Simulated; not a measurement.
**MgBe3S: a trial structure relaxed**

Where does this trial cell of MgBe3S go when cell and atoms are let free?

Program: an electronic-structure code. Level of theory: DFT PBE, scalar-relativistic, plane waves, PAW. These are calculated values, not measurements.

## Step 1: The system as given

It takes space group Pm-3m (No. 221, cubic). Conventional cell: a = 4.008 Å, b = 4.008 Å, c = 4.008 Å, α = 90.00°, β = 90.00°, γ = 90.00°. Mg (site symmetry m-3m) has 6 Be at 2.00 Å as nearest neighbours. Be (site symmetry 4/mmm) is surrounded by 2 Mg at 2.00 Å and 8 Be at 2.83 Å and 4 S at 2.83 Å. S (site symmetry m-3m) has 12 Be at 2.83 Å as nearest neighbours.

As a file:

```
Mg Be S
1.0
     4.00782    0.00000    0.00000
     0.00000    4.00782    0.00000
     0.00000    0.00000    4.00782
Mg Be S
1 3 1
Direct
  0.50000 0.50000 0.50000
  0.00000 0.50000 0.50000
  0.50000 0.00000 0.50000
  0.50000 0.50000 0.00000
  0.00000 0.00000 0.00000
```

The cell is invented: species swapped into a database cell of Ca3SnO (Pm-3m, No. 221), with Be on the Ca sites, S on the Sn sites and Mg on the O sites. Lengths come from tabulated atomic sizes and are only a guess.

## Step 2: The guess as it stands, on a coarse mesh

Input file input.yaml:

```yaml
crystal:
  lattice:
    - [4.00781865, 0.0, 0.0]
    - [0.0, 4.00781865, 0.0]
    - [0.0, 0.0, 4.00781865]
  atoms:
    - { symbol: Mg, position: [0.5, 0.5, 0.5] }
    - { symbol: Be, position: [0.0, 0.5, 0.5] }
    - { symbol: Be, position: [0.5, 0.0, 0.5] }
    - { symbol: Be, position: [0.5, 0.5, 0.0] }
    - { symbol: S, position: [0.0, 0.0, 0.0] }
basis:
  ecutwfc: 420
kpoints:
  mp_grid: { grid: [4, 4, 4] }
hamiltonian:
  xc: pbe
scf:
  occupations: { method: gaussian, width: 0.1 }
  lower_state_search: "off"
output:
  forces: true
  stress: true
  eigenvalues: true
```

Launch:

```bash
> dft run input.yaml --threads 1 --pin off --max-ram 2560MiB --backend cpu --events-out ev --progress --plain --runs-dir out
```

Output (excerpt; [...] marks lines left out):

```text
[...]
SCF converged after 6 iterations
Free energy (F): -3094.232712 eV
[...]
E sigma→0 (E₀):  -3094.224890 eV
Entropy (-TS):   -0.015644 eV (-3.129 meV/atom)
Fermi energy:    7.192354 eV
[...]
--- Forces (eV/Å), atoms counted from 1 ---
  atom   1  Mg     0.00000000    -0.00000000     0.00000000
  atom   2  Be     0.00000000     0.00000000    -0.00000000
  atom   3  Be    -0.00000000     0.00000000     0.00000000
  atom   4  Be     0.00000000     0.00000000     0.00000000
  atom   5  S      0.00000000     0.00000000     0.00000000
[...]
--- Stress (GPa, compression-positive) ---
       25.089932      -0.000000       0.000000
       -0.000000      25.089932       0.000000
        0.000000       0.000000      25.089932
  P = ⅓ Tr σ = 25.0899 GPa (250.899 kbar)
--- Band table (eV; the first three rows and the last of 10) ---
  k-point 0: bands = ["-67.8419", "-34.6078", "-34.6078", "-34.6078", "-6.5953", "1.2772", "2.9295", "2.9295", "2.9295", "7.4116", "7.4116", "8.1070", "8.1070", "8.1070", "12.1900", "12.1900"]
[...]
```

It took 1.1 s on 1 thread of Arm Neoverse V2, shared host; peak memory 0.28 GiB.

The probe gives pressure 25.1 GPa, largest force 0.00 eV/Å, gap on this mesh none (metal). A guess like this is first relaxed loosely on the coarse mesh.

## Step 3: Rough relaxation on the coarse mesh

Edit input.yaml of step 2 so:

```diff
@@ -24 +24,6 @@
   eigenvalues: true
+relax:
+  adjacent_minimum: "off"
+  f_tol: 0.04
+  max_steps: 70
+  cell: { stress_tol: 0.4 }
```

Launch:

```bash
> dft run input.yaml --threads 1 --pin off --max-ram 2560MiB --backend cpu --events-out ev --progress --plain --runs-dir out
```

Output:

```text
Warning: RAYON_NUM_THREADS=1 ignored (pool sized by the plan → 1); use --threads N
Engine: dft, aarch64-unknown-linux-gnu
Pseudopotentials: kind: paw
Pseudopotential: Mg, paw, valence charge 10, recommended cutoff 420 eV (normal), Mg.paw
Pseudopotential: Be, paw, valence charge 2, recommended cutoff 420 eV (normal), Be.paw
Pseudopotential: S, paw, valence charge 6, recommended cutoff 420 eV (normal), S.paw
Functional definition: PBE
  parameter kappa = 0.804
  parameter beta = 0.06672455060314922
  exchange = pbe_x(kappa = kappa, mu = beta*pi^2/3)
  correlation = pbe_c(beta = beta)
Crystal: 5 atoms, lattice volume = 64.376 Å³
Basis set: ecut = 420 eV, 1237 PW (Γ), exchange–correlation on 54×54×54 points (8 copies of the dense FFT grid, shifted against one another)
Bands: 16, of which v1, the nominal top of the filled ones, is band 11 counted from 1 (10 counted from 0)
Symmetry: 48 space group operations
Space group: Pm-3m (ITA 221), of the structure as read, at distance tolerance 4.0e-5 Å
k-points: 10 of 64
Non-local potential: Mg, projectors of the file, l = 0: 3, l = 1: 2, l = 2: 1
Non-local potential: Be, projectors of the file, l = 0: 2, l = 1: 2, l = 2: 1
Non-local potential: S, projectors of the file, l = 0: 2, l = 1: 2, l = 2: 2
PAW form: soft (Blöchl's): semilocal exchange-correlation on the pseudo side does not see the compensation charge
PAW one-centre angular grid: Mg, 110 points (default); XC on 64 Gauss nodes
PAW one-centre angular grid: Be, 110 points (default); XC on 64 Gauss nodes
PAW one-centre angular grid: S, 110 points (default); XC on 64 Gauss nodes
Initial density: superposition of atomic densities (neutral atoms: chi_scale 0, normalization atom), corrected by the library's trained network
Initial wavefunctions: pseudopotential atomic-orbital guess
Functional: x = pbe(κ = 0.804, μ = 0.2195149727645171), c = pbe(β = 0.06672455060314922)
SCF iter   1: F=—  HF=-3094.273142 eV  |F-HF|=—  |Δ(HF+E_count)|=         —  Δρ=9.01e-3  dr2=1.45e-1  ethr=1.77e-3  ⟨swp⟩=6.5  Hψ=888  notcnv=0
preconditioner: auto → Resta (q_TF=auto, 2.281 Å⁻¹)  ε∞=6.4  [insulator: Δε(μ)=0.224 eV  Ē_g=7.426 eV  σ=0.100 eV  W_gap=0.70  n_scr=18 (ndim 8)  ℏωp=17.3 eV  f_vac=0.000  D(μ)=2.94/eV (n_scr^D=26)  ε∞_Penn≈6.4]
SCF iter   2: F=—  HF=-3094.240191 eV  |F-HF|=—  |Δ(HF+E_count)|=   3.30e-2  Δρ=3.83e-3  dr2=1.89e-2  ethr=6.57e-4  ⟨swp⟩=1.8  Hψ=261  notcnv=0
SCF iter   3: F=—  HF=-3094.234069 eV  |F-HF|=—  |Δ(HF+E_count)|=   6.12e-3  Δρ=1.59e-3  dr2=3.24e-3  ethr=8.60e-5  ⟨swp⟩=2.1  Hψ=202  notcnv=0  defer=1
SCF iter   4: F=—  HF=-3094.232728 eV  |F-HF|=—  |Δ(HF+E_count)|=   1.34e-3  Δρ=1.67e-4  dr2=1.88e-5  ethr=1.47e-5  ⟨swp⟩=2.1  Hψ=211  notcnv=0  defer=1
SCF iter   5: F=—  HF=-3094.232712 eV  |F-HF|=—  |Δ(HF+E_count)|=   1.66e-5  Δρ=3.88e-5  dr2=3.91e-7  ethr=8.54e-8  ⟨swp⟩=2.8  Hψ=298  notcnv=0  defer=1
SCF iter   6: F=-3094.232712 eV  HF=-3094.232712 eV  |F-HF|=1.25e-9  |Δ(HF+E_count)|=   1.04e-7  Δρ=6.70e-6  dr2=1.96e-8  ethr=4.55e-10  ⟨swp⟩=6.7  Hψ=720  notcnv=0
SCF 1 converged in 6 iterations: F = -3094.232712 eV  dr2 = 1.96e-8
relax step   1: F+E_penalty+E_count = -3094.23271191 eV  Δ(F+E_penalty+E_count) = +0.000e0 eV  max|allowed force component| = 3.655e-28 eV/Å  Δτ_max = 0.0000 Å  P = +25.090 GPa  Ω = 64.376 Å³  (6 SCF iters, dr2 threshold 1.00e-7 eV, accepted)
Crystal: 5 atoms, lattice volume = 74.257 Å³
Basis set: ecut = 420 eV, 1419 PW (Γ), exchange–correlation on 54×54×54 points (8 copies of the dense FFT grid, shifted against one another)
Initial density: handed on by an earlier stage of this run
Initial wavefunctions: those handed on with the density
iter 1 solved again at ethr=2.82e-3 eV; its pass at ethr=3.10e-3 eV (dr2=6.20e-1 eV) is discarded
SCF iter   1: F=—  HF=-3095.479069 eV  |F-HF|=—  |Δ(HF+E_count)|=         —  Δρ=1.61e-2  dr2=6.21e-1  ethr=2.82e-3  ⟨swp⟩=1.0  Hψ=1039  notcnv=0
preconditioner: auto → Resta (q_TF=auto, 2.228 Å⁻¹)  ε∞=6.4  [insulator: Δε(μ)=0.339 eV  Ē_g=6.949 eV  σ=0.100 eV  W_gap=0.78  n_scr=18 (ndim 8)  ℏωp=16.1 eV  f_vac=0.000  D(μ)=3.37/eV (n_scr^D=26)  ε∞_Penn≈6.4]
SCF iter   2: F=—  HF=-3095.339479 eV  |F-HF|=—  |Δ(HF+E_count)|=   1.40e-1  Δρ=4.38e-3  dr2=2.89e-2  ethr=2.82e-3  ⟨swp⟩=2.1  Hψ=216  notcnv=0
SCF iter   3: F=—  HF=-3095.332393 eV  |F-HF|=—  |Δ(HF+E_count)|=   7.09e-3  Δρ=2.39e-3  dr2=7.51e-3  ethr=1.31e-4  ⟨swp⟩=1.0  Hψ=232  notcnv=0
SCF iter   4: F=—  HF=-3095.330548 eV  |F-HF|=—  |Δ(HF+E_count)|=   1.85e-3  Δρ=3.67e-4  dr2=1.29e-4  ethr=3.41e-5  ⟨swp⟩=2.2  Hψ=206  notcnv=0
SCF iter   5: F=—  HF=-3095.330124 eV  |F-HF|=—  |Δ(HF+E_count)|=   4.24e-4  Δρ=9.12e-5  dr2=6.98e-6  ethr=5.84e-7  ⟨swp⟩=2.2  Hψ=230  notcnv=0
SCF iter   6: F=-3095.330123 eV  HF=-3095.330123 eV  |F-HF|=5.87e-8  |Δ(HF+E_count)|=   8.42e-7  Δρ=2.39e-5  dr2=3.81e-7  ethr=2.27e-9  ⟨swp⟩=7.1  Hψ=794  notcnv=0
SCF 2 converged in 6 iterations: F = -3095.330123 eV  dr2 = 3.81e-7
relax step   2: F+E_penalty+E_count = -3095.33012339 eV  Δ(F+E_penalty+E_count) = -1.097e0 eV  max|allowed force component| = 5.422e-29 eV/Å  Δτ_max = 0.0000 Å  P = +11.717 GPa  Ω = 74.257 Å³  energy of the carried Pulay correction = -9.774e-4 eV  (6 SCF iters, dr2 threshold 5.00e-7 eV, accepted)
Crystal: 5 atoms, lattice volume = 84.853 Å³
Basis set: ecut = 420 eV, 1647 PW (Γ), exchange–correlation on 54×54×54 points (8 copies of the dense FFT grid, shifted against one another)
SCF iter   1: F=—  HF=-3095.949396 eV  |F-HF|=—  |Δ(HF+E_count)|=         —  Δρ=1.53e-2  dr2=6.85e-1  ethr=3.10e-3  ⟨swp⟩=5.9  Hψ=840  notcnv=0
preconditioner: auto → Resta (q_TF=auto, 2.179 Å⁻¹)  ε∞=6.6  [insulator: Δε(μ)=0.167 eV  Ē_g=6.399 eV  σ=0.100 eV  W_gap=0.55  n_scr=18 (ndim 8)  ℏωp=15.1 eV  f_vac=0.000  D(μ)=3.79/eV (n_scr^D=26)  ε∞_Penn≈6.6]
SCF iter   2: F=—  HF=-3095.839840 eV  |F-HF|=—  |Δ(HF+E_count)|=   1.10e-1  Δρ=6.85e-3  dr2=1.48e-1  ethr=3.10e-3  ⟨swp⟩=1.2  Hψ=244  notcnv=0
SCF iter   3: F=—  HF=-3095.808903 eV  |F-HF|=—  |Δ(HF+E_count)|=   3.09e-2  Δρ=8.74e-4  dr2=1.32e-3  ethr=6.72e-4  ⟨swp⟩=2.1  Hψ=204  notcnv=0
SCF iter   4: F=—  HF=-3095.808819 eV  |F-HF|=—  |Δ(HF+E_count)|=   8.36e-5  Δρ=2.64e-4  dr2=5.12e-5  ethr=6.01e-6  ⟨swp⟩=2.4  Hψ=254  notcnv=0
SCF iter   5: F=—  HF=-3095.808586 eV  |F-HF|=—  |Δ(HF+E_count)|=   2.34e-4  Δρ=8.06e-5  dr2=7.28e-6  ethr=2.33e-7  ⟨swp⟩=2.8  Hψ=265  notcnv=0  defer=1
SCF iter   6: F=-3095.808589 eV  HF=-3095.808589 eV  |F-HF|=7.15e-8  |Δ(HF+E_count)|=   3.06e-6  Δρ=1.43e-5  dr2=2.36e-7  ethr=2.27e-9  ⟨swp⟩=4.6  Hψ=755  notcnv=0
SCF 3 converged in 6 iterations: F = -3095.808589 eV  dr2 = 2.36e-7
relax step   3: F+E_penalty+E_count = -3095.80858874 eV  Δ(F+E_penalty+E_count) = -4.785e-1 eV  max|allowed force component| = 3.320e-30 eV/Å  Δτ_max = 0.0000 Å  P = +3.626 GPa  Ω = 84.853 Å³  energy of the carried Pulay correction = -1.883e-3 eV  (6 SCF iters, dr2 threshold 5.00e-7 eV, accepted)
Crystal: 5 atoms, lattice volume = 90.639 Å³
Basis set: ecut = 420 eV, 1791 PW (Γ), exchange–correlation on 54×54×54 points (8 copies of the dense FFT grid, shifted against one another)
iter 1 solved again at ethr=8.58e-4 eV; its pass at ethr=3.10e-3 eV (dr2=1.89e-1 eV) is discarded
SCF iter   1: F=—  HF=-3095.922776 eV  |F-HF|=—  |Δ(HF+E_count)|=         —  Δρ=7.71e-3  dr2=1.89e-1  ethr=8.58e-4  ⟨swp⟩=1.0  Hψ=968  notcnv=0
preconditioner: auto → Kerker (q_TF=auto, 2.155 Å⁻¹)  [metal: Δε(μ)=0.041 eV  Ē_g=6.086 eV  σ=0.100 eV  W_gap=0.23  n_scr=18 (ndim 8)  ℏωp=14.6 eV  f_vac=0.000  D(μ)=3.80/eV (n_scr^D=26)]
SCF iter   2: F=—  HF=-3095.890515 eV  |F-HF|=—  |Δ(HF+E_count)|=   3.23e-2  Δρ=1.96e-3  dr2=9.72e-3  ethr=8.58e-4  ⟨swp⟩=1.6  Hψ=171  notcnv=0
SCF iter   3: F=—  HF=-3095.888387 eV  |F-HF|=—  |Δ(HF+E_count)|=   2.13e-3  Δρ=1.16e-3  dr2=3.35e-3  ethr=4.42e-5  ⟨swp⟩=1.0  Hψ=184  notcnv=0
SCF iter   4: F=—  HF=-3095.887401 eV  |F-HF|=—  |Δ(HF+E_count)|=   9.86e-4  Δρ=2.35e-4  dr2=6.68e-5  ethr=1.52e-5  ⟨swp⟩=2.0  Hψ=216  notcnv=0
SCF iter   5: F=—  HF=-3095.887651 eV  |F-HF|=—  |Δ(HF+E_count)|=   2.50e-4  Δρ=5.06e-5  dr2=2.08e-6  ethr=3.04e-7  ⟨swp⟩=2.0  Hψ=230  notcnv=0
SCF iter   6: F=-3095.887653 eV  HF=-3095.887652 eV  |F-HF|=1.09e-7  |Δ(HF+E_count)|=   1.50e-6  Δρ=1.02e-5  dr2=1.12e-7  ethr=2.27e-9  ⟨swp⟩=5.9  Hψ=773  notcnv=0
SCF 4 converged in 6 iterations: F = -3095.887653 eV  dr2 = 1.12e-7
relax step   4: F+E_penalty+E_count = -3095.88765260 eV  Δ(F+E_penalty+E_count) = -7.906e-2 eV  max|allowed force component| = 2.020e-29 eV/Å  Δτ_max = 0.0000 Å  P = +0.930 GPa  Ω = 90.639 Å³  energy of the carried Pulay correction = -2.326e-3 eV  (6 SCF iters, dr2 threshold 5.00e-7 eV, accepted)
Crystal: 5 atoms, lattice volume = 93.212 Å³
Basis set: ecut = 420 eV, 1839 PW (Γ), exchange–correlation on 54×54×54 points (8 copies of the dense FFT grid, shifted against one another)
iter 1 solved again at ethr=1.53e-4 eV; its pass at ethr=3.10e-3 eV (dr2=3.38e-2 eV) is discarded
SCF iter   1: F=—  HF=-3095.900235 eV  |F-HF|=—  |Δ(HF+E_count)|=         —  Δρ=3.21e-3  dr2=3.38e-2  ethr=1.53e-4  ⟨swp⟩=1.0  Hψ=980  notcnv=0
preconditioner: auto → Kerker (q_TF=auto, 2.145 Å⁻¹)  [metal: Δε(μ)=0.077 eV  Ē_g=5.943 eV  σ=0.100 eV  W_gap=0.41  n_scr=18 (ndim 8)  ℏωp=14.4 eV  f_vac=0.000  D(μ)=3.42/eV (n_scr^D=26)]
SCF iter   2: F=—  HF=-3095.894556 eV  |F-HF|=—  |Δ(HF+E_count)|=   5.68e-3  Δρ=7.76e-4  dr2=1.44e-3  ethr=1.53e-4  ⟨swp⟩=1.3  Hψ=163  notcnv=0
SCF iter   3: F=—  HF=-3095.894236 eV  |F-HF|=—  |Δ(HF+E_count)|=   3.20e-4  Δρ=4.60e-4  dr2=5.38e-4  ethr=6.56e-6  ⟨swp⟩=1.0  Hψ=160  notcnv=0
SCF iter   4: F=—  HF=-3095.894075 eV  |F-HF|=—  |Δ(HF+E_count)|=   1.61e-4  Δρ=9.27e-5  dr2=1.07e-5  ethr=2.45e-6  ⟨swp⟩=2.1  Hψ=218  notcnv=0
SCF iter   5: F=—  HF=-3095.894571 eV  |F-HF|=—  |Δ(HF+E_count)|=   4.96e-4  Δρ=2.22e-5  dr2=4.37e-7  ethr=2.27e-9  ⟨swp⟩=4.2  Hψ=875  notcnv=0
SCF iter   6: F=-3095.894571 eV  HF=-3095.894571 eV  |F-HF|=2.05e-8  |Δ(HF+E_count)|=   2.02e-7  Δρ=4.29e-6  dr2=2.43e-8  ethr=1.99e-9  ⟨swp⟩=2.7  Hψ=554  notcnv=0
SCF 5 converged in 6 iterations: F = -3095.894571 eV  dr2 = 2.43e-8
relax step   5: F+E_penalty+E_count = -3095.89457076 eV  Δ(F+E_penalty+E_count) = -6.918e-3 eV  max|allowed force component| = 1.327e-29 eV/Å  Δτ_max = 0.0000 Å  P = -0.028 GPa  Ω = 93.212 Å³  energy of the carried Pulay correction = -2.513e-3 eV  (6 SCF iters, dr2 threshold 5.00e-7 eV, accepted)
Basis set: ecut = 420 eV, 1839 PW (Γ), exchange–correlation on 64×64×64 points (8 copies of the dense FFT grid, shifted against one another)
Initial wavefunctions: pseudopotential atomic-orbital guess (no wavefunctions were taken with the density)
iter 1 solved again at ethr=1.02e-6 eV; its pass at ethr=3.10e-3 eV (dr2=2.25e-4 eV) is discarded
SCF iter   1: F=—  HF=-3095.910386 eV  |F-HF|=—  |Δ(HF+E_count)|=         —  Δρ=3.83e-4  dr2=1.74e-5  ethr=1.02e-6  ⟨swp⟩=2.3  Hψ=1231  notcnv=0
preconditioner: auto → Kerker (q_TF=auto, 2.145 Å⁻¹)  [metal: Δε(μ)=0.051 eV  Ē_g=5.909 eV  σ=0.100 eV  W_gap=0.28  n_scr=18 (ndim 8)  ℏωp=14.4 eV  f_vac=0.000  D(μ)=3.38/eV (n_scr^D=26)]
SCF iter   2: F=—  HF=-3095.910620 eV  |F-HF|=—  |Δ(HF+E_count)|=   2.34e-4  Δρ=1.92e-4  dr2=3.96e-6  ethr=7.89e-8  ⟨swp⟩=2.8  Hψ=270  notcnv=0
SCF iter   3: F=—  HF=-3095.910685 eV  |F-HF|=—  |Δ(HF+E_count)|=   6.50e-5  Δρ=3.75e-5  dr2=2.20e-7  ethr=1.80e-8  ⟨swp⟩=2.1  Hψ=270  notcnv=0
SCF iter   4: F=—  HF=-3095.910683 eV  |F-HF|=—  |Δ(HF+E_count)|=   2.03e-6  Δρ=3.48e-6  dr2=1.18e-8  ethr=9.98e-10  ⟨swp⟩=2.1  Hψ=241  notcnv=0
SCF iter   5: F=-3095.910683 eV  HF=-3095.910683 eV  |F-HF|=1.00e-9  |Δ(HF+E_count)|=   3.03e-9  Δρ=1.45e-6  dr2=1.83e-9  ethr=1.45e-11  ⟨swp⟩=4.1  Hψ=506  notcnv=0
SCF 6 converged in 5 iterations: F = -3095.910683 eV  dr2 = 1.83e-9
relax step   6: F+E_penalty+E_count = -3095.91068334 eV  Δ(F+E_penalty+E_count) = -1.611e-2 eV  max|allowed force component| = 1.180e-29 eV/Å  Δτ_max = 0.0000 Å  P = +0.191 GPa  Ω = 93.212 Å³  stress off target by 1.91e-1 GPa  SCF on the basis re-selected at this cell (its energy is not comparable with the rows above)  (5 SCF iters)
basis re-selected at this cell: Δ(F+E_penalty+E_count) = -1.611e-2 eV, ΔP = +0.219 GPa vs the last step (what re-selecting the basis moved, of the pressure what is left beyond the Pulay correction that the steps carried, after the strain that the cell walked since its last selection, with what the two solves' SCF thresholds leave and, on support functions, any second-order correction that the steps lacked; it is no measure of the basis error at this ecutwfc). The dense FFT grid was sized anew with the basis: this SCF ran on 32×32×32 points, the steps before it on 27×27×27, so part of this shift can come from that change (see relax.cell in the input reference). This SCF's stress stands 1.91e-1 GPa from its target on what of the cell is left free (relax.cell.stress_tol is 4.00e-1 GPa) and its largest allowed force component is 1.18e-29 eV/Å (relax.f_tol is 4.00e-2 eV/Å): within both
SCF converged after 5 iterations
Free energy (F): -3095.910683 eV
Harris-Foulkes:  -3095.910683 eV  (|F-HF|=1.00e-9)
Internal energy: -3095.893776 eV  (E = F + TS)
E sigma→0 (E₀):  -3095.902230 eV
Entropy (-TS):   -0.016907 eV (-3.381 meV/atom)
Fermi energy:    3.605654 eV
--- Per-component energies (eV) ---
  E_band       = -374.173178
  E_kinetic    = 220.750615
  E_local      = -2044.345258  (includes V_loc(G=0)·N_el)
  E_nonlocal   = 140.657522
  E_hartree    = 756.933822
  E_xc         = -174.724916
  E_vxc        = -173.333478  (∫ρ·V_xc dr)
  E_paw        = -1068.472217  (= ΣΔE_a)
  E_vpaw       = -31.770455  (= ΣTr[D̂ρ^β])
  E_aug_tail   = -0.000007  (compensation charges beyond the density's cutoff)
  E_ewald      = -926.693337
  E_smearing   = -0.016907  (= −TS)
  E_closure    = -0.000000  (closes the sum)
  Σ components = -3095.910683   (vs F -3095.910683, Δ=0.00e0)
--- Forces (eV/Å), atoms counted from 1 ---
  atom   1  Mg    -0.00000000     0.00000000     0.00000000
  atom   2  Be    -0.00000000    -0.00000000     0.00000000
  atom   3  Be     0.00000000     0.00000000    -0.00000000
  atom   4  Be    -0.00000000    -0.00000000     0.00000000
  atom   5  S      0.00000000     0.00000000     0.00000000
  max |Σ_I F_I| component: 1.46e-29 eV/Å
--- Stress (GPa, compression-positive) ---
        0.191098      -0.000000       0.000000
       -0.000000       0.191098       0.000000
        0.000000       0.000000       0.191098
  P = ⅓ Tr σ = 0.1911 GPa (1.911 kbar)
--- Band table (eV; the first three rows and the last of 10) ---
  k-point 0: bands = ["-71.0837", "-37.8396", "-37.8396", "-37.8396", "-8.3837", "-1.9756", "0.8750", "0.8750", "0.8750", "3.7384", "3.7384", "4.1833", "4.1833", "4.1833", "7.9951", "7.9951"]
  k-point 1: bands = ["-71.0837", "-37.8395", "-37.8395", "-37.8394", "-8.3093", "-2.2098", "0.5885", "1.1719", "1.1719", "3.2568", "3.7779", "3.7779", "4.0209", "5.2923", "6.9354", "7.2591"]
  k-point 2: bands = ["-71.0837", "-37.8395", "-37.8395", "-37.8392", "-8.2303", "-2.4815", "0.6025", "1.6471", "1.6471", "2.6006", "3.1109", "3.1109", "4.4946", "5.9439", "6.8170", "7.1546"]
  k-point 9: bands = ["-71.0837", "-37.8391", "-37.8391", "-37.8391", "-8.0112", "-0.2402", "0.2580", "0.2580", "0.2580", "1.2160", "1.2160", "1.2160", "6.5656", "6.5656", "6.5656", "8.1625"]
--- Relaxed structure (5 steps of the walk, 5 accepted, 1 SCFs on fresh bases) ---
  F+E_penalty+E_count = -3095.91068334 eV   max|allowed force component| = 1.180e-29 eV/Å   (the final SCF, on the basis selected at the relaxed cell)
  cell:  # Å, volume = 93.2122 Å³
    - [4.534097365362797, -3.081487911019577e-33, 1.79753461476142e-33]
    - [-4.6222318665293654e-33, 4.534097365362797, 6.419766481290786e-34]
    - [2.311115933264683e-33, 6.419766481290786e-34, 4.534097365362797]
  atoms:
    - { symbol: Mg, position: [0.5, 0.5, 0.5] }
    - { symbol: Be, position: [-9.995298276093528e-34, 0.5, 0.5] }
    - { symbol: Be, position: [0.5, -2.2809783245452637e-33, 0.5] }
    - { symbol: Be, position: [0.5, 0.5, -1.7940278957103054e-34] }
    - { symbol: S, position: [2.332236264423397e-33, 9.226429177935959e-34, 5.8946630859039195e-34] }
```

Run time: 6.6 s. Hardware: 1 thread of Arm Neoverse V2, shared host; peak memory 0.31 GiB.

The steps of the relaxation:

```
step  E - E(step 1) (eV/cell)  largest force component (eV/Å)  pressure (GPa)  volume (Å³)
   1                   0.0000                          0.0000           25.09        64.38
   2                  -1.0974                          0.0000           11.72        74.26
   3                  -1.5759                          0.0000            3.63        84.85
   4                  -1.6549                          0.0000            0.93        90.64
   5                  -1.6619                          0.0000           -0.03        93.21
   6                  -1.6780                          0.0000            0.19        93.21
```

Step 1 is the start. Step 6 repeats the geometry before it on a plane-wave basis chosen anew for that cell, so its energy need not be comparable with the rows above.

|  | before | after | change |
| --- | --- | --- | --- |
| a (Å) | 4.008 | 4.534 | +13.1 % |
| b (Å) | 4.008 | 4.534 | +13.1 % |
| c (Å) | 4.008 | 4.534 | +13.1 % |
| volume (Å³/atom) | 12.88 | 18.64 | +44.8 % |
| shortest distance (Å) | 2.004 | 2.267 | +13.1 % |
| space group (0.01 Å) | Pm-3m | Pm-3m | same |

Forces and stress were held to the start's 48 operations: a distortion of lower symmetry was not tested.

(Continued in part 2 of 2.)
